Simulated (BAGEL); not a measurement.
# doublet ZnAlH2OF+: levels of theory compared

We compute a comparison of 4 runs (ROHF/6-31G*, UHF/6-31G*, ROHF/cc-pVDZ, UHF/cc-pVDZ) of doublet ZnAlH2OF+. 

The calculation is run with BAGEL 1.2.2.

7 further runs of the same task are left out: 1 for a known fault of the program, 4 that didn't finish, 2 set aside as unsound or not needed. Runs told in other sessions of the task aren't counted.

### 1 The molecule

The species is ZnAlH2OF+ (6 atoms), meant as a doublet with charge +1. SMILES of the parent species: `[OH][Al]([F])[ZnH]`. Geometry: a GFN2-xTB relaxation, a rough one for these elements and not checked as a minimum. This is one conformer, not always the lowest. That shape belongs to the parent species and isn't relaxed for this state.

Bond lengths: O1–Al2 1.657 Å, Al2–F3 1.669 Å, Al2–Zn4 2.408 Å, O1–H5 0.949 Å, Zn4–H6 1.558 Å. Angles: O1–Al2–F3 121.9°, O1–Al2–Zn4 106.7°, F3–Al2–Zn4 131.3°, Al2–O1–H5 171.3°, Al2–Zn4–H6 165.6°.

### 2 The energy at ROHF/6-31G(d) (density fitting with qzvpp-jkfit, spherical functions) (run 1)

job.json reads:

```json
{ "bagel": [

{
  "title": "molecule",
  "basis": "6-31gs.json",
  "df_basis": "qzvpp-jkfit",
  "angstrom": "true",
  "geometry": [
    { "atom": "O", "xyz": [       1.198100,      -0.311620,      -0.919510 ] },
    { "atom": "Al", "xyz": [       0.340040,      -0.597180,       0.469270 ] },
    { "atom": "F", "xyz": [       0.815050,      -1.750290,       1.578970 ] },
    { "atom": "Zn", "xyz": [      -1.537470,       0.910290,       0.446940 ] },
    { "atom": "H", "xyz": [       1.777780,      -0.251640,      -1.668940 ] },
    { "atom": "H", "xyz": [      -2.593500,       2.000440,       0.093270 ] }
  ]
},

{ "title": "rohf", "charge": 1, "nopen": 1 },

{ "title": "print", "file": "orbitals.molden", "orbitals": "true" }

]}
```

The basis set 6-31G* is read from a file made from the Basis Set Exchange's data (not shown).

Started as:

```console
$ BAGEL_NUM_THREADS=1 BAGEL job.json > job.out
```

Standard output:

```text
* using 1 threads per process

  ===============================================================
  ===============================================================

  *** Geometry ***

  { "atom" : "O", "xyz" : [      2.264081,     -0.588876,     -1.737622 ] },
  { "atom" : "Al", "xyz" : [      0.642582,     -1.128507,      0.886792 ] },
  { "atom" : "F", "xyz" : [      1.540221,     -3.307569,      2.983821 ] },
  { "atom" : "Zn", "xyz" : [     -2.905397,      1.720199,      0.844594 ] },
  { "atom" : "H", "xyz" : [      3.359517,     -0.475531,     -3.153840 ] },
  { "atom" : "H", "xyz" : [     -4.901005,      3.780284,      0.176255 ] },

  Number of auxiliary basis functions:      582

  Since a DF basis is specified, we compute 2- and 3-index integrals:
    o Being stored without compression. Storage requirement is 0.033 GB

  Number of basis functions:       84
  Number of electrons      :       62

    * METHOD: MOLECULE                             0.36

  *** Open-shell HF ***

  === Nuclear Repulsion ===
   272.1330508432

      * DIIS with orbital gradients will be used.

  === ROHF iteration (6-31gs.json) ===
      0      -2194.27863354          0.04734119           0.24
      1      -2194.46758845          0.03674179           0.24
      2      -2194.55800726          0.02460789           0.23
[... 16 lines of this table left out ...]
     19      -2194.63843774          0.00000001           0.24
    * SCF iteration converged.

    * S^2 (ROHF) is 0.7500

    * Permanent dipole moment:
           (    0.585770,    -0.739883,     0.394714) a.u.

    * METHOD: ROHF                                 5.02

    * METHOD: PRINT                                0.01

  ===============================================================
```

Run time: 5.7 s. Hardware: 1 thread of Arm Neoverse V2, shared host; peak memory 0.14 GiB.

### 3 A single-point energy at UHF/6-31G(d) (density fitting with qzvpp-jkfit, spherical functions) (run 2)

job.json: that of step 2 with these lines changed.

```diff
@@ -17,3 +17,3 @@
 
-{ "title": "rohf", "charge": 1, "nopen": 1 },
+{ "title": "uhf", "charge": 1, "nopen": 1 },
```

The basis set 6-31G* is read from a file made from the Basis Set Exchange's data (not shown).

Started as:

```console
$ BAGEL_NUM_THREADS=1 BAGEL job.json > job.out
```

Standard output:

```text
* using 1 threads per process

  ===============================================================
  ===============================================================

  *** Geometry ***

  { "atom" : "O", "xyz" : [      2.264081,     -0.588876,     -1.737622 ] },
  { "atom" : "Al", "xyz" : [      0.642582,     -1.128507,      0.886792 ] },
  { "atom" : "F", "xyz" : [      1.540221,     -3.307569,      2.983821 ] },
  { "atom" : "Zn", "xyz" : [     -2.905397,      1.720199,      0.844594 ] },
  { "atom" : "H", "xyz" : [      3.359517,     -0.475531,     -3.153840 ] },
  { "atom" : "H", "xyz" : [     -4.901005,      3.780284,      0.176255 ] },

  Number of auxiliary basis functions:      582

  Since a DF basis is specified, we compute 2- and 3-index integrals:
    o Being stored without compression. Storage requirement is 0.033 GB

  Number of basis functions:       84
  Number of electrons      :       62

    * METHOD: MOLECULE                             0.36

  *** Open-shell HF ***

  === Nuclear Repulsion ===
   272.1330508432

      * DIIS with orbital gradients will be used.

  === UHF iteration (6-31gs.json) ===
      0      -2194.27863354          0.04734119           0.24
      1      -2194.47600131          0.03656938           0.24
      2      -2194.56775190          0.02441196           0.24
[... 21 lines of this table left out ...]
     24      -2194.64342238          0.00000001           0.25
    * SCF iteration converged.

    * S^2 (UHF) is 0.8004

    * Permanent dipole moment:
           (    0.836726,    -0.976646,     0.447535) a.u.

    * METHOD: UHF                                  6.32

    * METHOD: PRINT                                0.01

  ===============================================================
```

It took 6.9 s on 1 thread of Arm Neoverse V2, shared host; peak memory 0.14 GiB.

### 4 A single-point energy at ROHF/cc-pVDZ (density fitting with qzvpp-jkfit) (run 3)

calc.json reads:

```json
{ "bagel": [

{
  "title": "molecule",
  "basis": "cc-pvdz.json",
  "df_basis": "qzvpp-jkfit",
  "angstrom": "true",
  "geometry": [
    { "atom": "O", "xyz": [       1.198100,      -0.311620,      -0.919510 ] },
    { "atom": "Al", "xyz": [       0.340040,      -0.597180,       0.469270 ] },
    { "atom": "F", "xyz": [       0.815050,      -1.750290,       1.578970 ] },
    { "atom": "Zn", "xyz": [      -1.537470,       0.910290,       0.446940 ] },
    { "atom": "H", "xyz": [       1.777780,      -0.251640,      -1.668940 ] },
    { "atom": "H", "xyz": [      -2.593500,       2.000440,       0.093270 ] }
  ]
},

{ "title": "rohf", "charge": 1, "nopen": 1 },

{ "title": "print", "file": "orbitals.molden", "orbitals": "true" }

]}
```

The basis set cc-pVDZ is read from a file made from the Basis Set Exchange's data (not shown).

Started as:

```console
$ BAGEL_NUM_THREADS=1 BAGEL calc.json > calc.out
```

Standard output:

```text
* using 1 threads per process

  ===============================================================
  ===============================================================

  *** Geometry ***

  { "atom" : "O", "xyz" : [      2.264081,     -0.588876,     -1.737622 ] },
  { "atom" : "Al", "xyz" : [      0.642582,     -1.128507,      0.886792 ] },
  { "atom" : "F", "xyz" : [      1.540221,     -3.307569,      2.983821 ] },
  { "atom" : "Zn", "xyz" : [     -2.905397,      1.720199,      0.844594 ] },
  { "atom" : "H", "xyz" : [      3.359517,     -0.475531,     -3.153840 ] },
  { "atom" : "H", "xyz" : [     -4.901005,      3.780284,      0.176255 ] },

  Number of auxiliary basis functions:      582

  Since a DF basis is specified, we compute 2- and 3-index integrals:
    o Being stored without compression. Storage requirement is 0.046 GB

  Number of basis functions:       99
  Number of electrons      :       62

    * METHOD: MOLECULE                             0.41

  *** Open-shell HF ***

  === Nuclear Repulsion ===
   272.1330508432

      * DIIS with orbital gradients will be used.

  === ROHF iteration (cc-pvdz.json) ===
      0      -2194.63390924          0.03531493           0.29
      1      -2194.81191590          0.03164613           0.29
      2      -2194.90761819          0.02287676           0.29
[... 19 lines of this table left out ...]
     22      -2195.01669915          0.00000001           0.30
    * SCF iteration converged.

    * S^2 (ROHF) is 0.7500

    * Permanent dipole moment:
           (    0.629320,    -0.804223,     0.437055) a.u.

    * METHOD: ROHF                                 7.09

    * METHOD: PRINT                                0.02

  ===============================================================
```

Run time: 7.8 s. Hardware: 1 thread of Arm Neoverse V2, shared host; peak memory 0.17 GiB.

### 5 A single-point energy at UHF/cc-pVDZ (density fitting with qzvpp-jkfit) (run 4)

hf.json reads:

```json
{ "bagel" : [

{
  "title" : "molecule",
  "basis" : "cc-pvdz.json",
  "df_basis" : "qzvpp-jkfit",
  "angstrom" : true,
  "geometry" : [
    { "atom" : "O", "xyz" : [       1.198100,      -0.311620,      -0.919510 ] },
    { "atom" : "Al", "xyz" : [       0.340040,      -0.597180,       0.469270 ] },
    { "atom" : "F", "xyz" : [       0.815050,      -1.750290,       1.578970 ] },
    { "atom" : "Zn", "xyz" : [      -1.537470,       0.910290,       0.446940 ] },
    { "atom" : "H", "xyz" : [       1.777780,      -0.251640,      -1.668940 ] },
    { "atom" : "H", "xyz" : [      -2.593500,       2.000440,       0.093270 ] }
  ]
},

{
  "title" : "uhf",
  "charge" : 1,
  "nopen" : 1
},

{
  "title" : "print",
  "file" : "orbitals.molden",
  "orbitals" : true
}

]}
```

The basis set cc-pVDZ is read from a file made from the Basis Set Exchange's data (not shown).

Started as:

```console
$ BAGEL_NUM_THREADS=1 BAGEL hf.json > hf.out
```

Standard output:

```text
* using 1 threads per process

  ===============================================================
  ===============================================================

  *** Geometry ***

  { "atom" : "O", "xyz" : [      2.264081,     -0.588876,     -1.737622 ] },
  { "atom" : "Al", "xyz" : [      0.642582,     -1.128507,      0.886792 ] },
  { "atom" : "F", "xyz" : [      1.540221,     -3.307569,      2.983821 ] },
  { "atom" : "Zn", "xyz" : [     -2.905397,      1.720199,      0.844594 ] },
  { "atom" : "H", "xyz" : [      3.359517,     -0.475531,     -3.153840 ] },
  { "atom" : "H", "xyz" : [     -4.901005,      3.780284,      0.176255 ] },

  Number of auxiliary basis functions:      582

  Since a DF basis is specified, we compute 2- and 3-index integrals:
    o Being stored without compression. Storage requirement is 0.046 GB

  Number of basis functions:       99
  Number of electrons      :       62

    * METHOD: MOLECULE                             0.42

  *** Open-shell HF ***

  === Nuclear Repulsion ===
   272.1330508432

      * DIIS with orbital gradients will be used.

  === UHF iteration (cc-pvdz.json) ===
      0      -2194.63390924          0.03531493           0.29
      1      -2194.82032379          0.03148544           0.28
      2      -2194.91778695          0.02269367           0.28
[... 24 lines of this table left out ...]
     27      -2195.02207165          0.00000001           0.29
    * SCF iteration converged.

    * S^2 (UHF) is 0.8034

    * Permanent dipole moment:
           (    0.908414,    -1.065446,     0.492767) a.u.

    * METHOD: UHF                                  8.35

    * METHOD: PRINT                                0.02

  ===============================================================
```

It took 9 s on 1 thread of Arm Neoverse V2, shared host; peak memory 0.17 GiB.

### 6 Overview of the runs

| run | level | energy (Eh) | ⟨S²⟩ | wall time |
| --- | --- | --- | --- | --- |
| 1 | ROHF/6-31G* (density fitting with qzvpp-jkfit, spherical functions) | -2194.638438 | 0.750 | 5.7 s |
| 2 | UHF/6-31G* (density fitting with qzvpp-jkfit, spherical functions) | -2194.643422 | 0.800 | 6.9 s |
| 3 | ROHF/cc-pVDZ (density fitting with qzvpp-jkfit) | -2195.016699 | 0.750 | 7.8 s |
| 4 | UHF/cc-pVDZ (density fitting with qzvpp-jkfit) | -2195.022072 | 0.803 | 9 s |

### 7 What came out

| quantity | value |
| --- | --- |
| run 4: total energy | -2195.02207 Eh |
| run 4: ⟨S²⟩ | 0.803 |

Over the runs the total energy spans 10.439 eV. All runs together took 29 s, the longest 9 s.
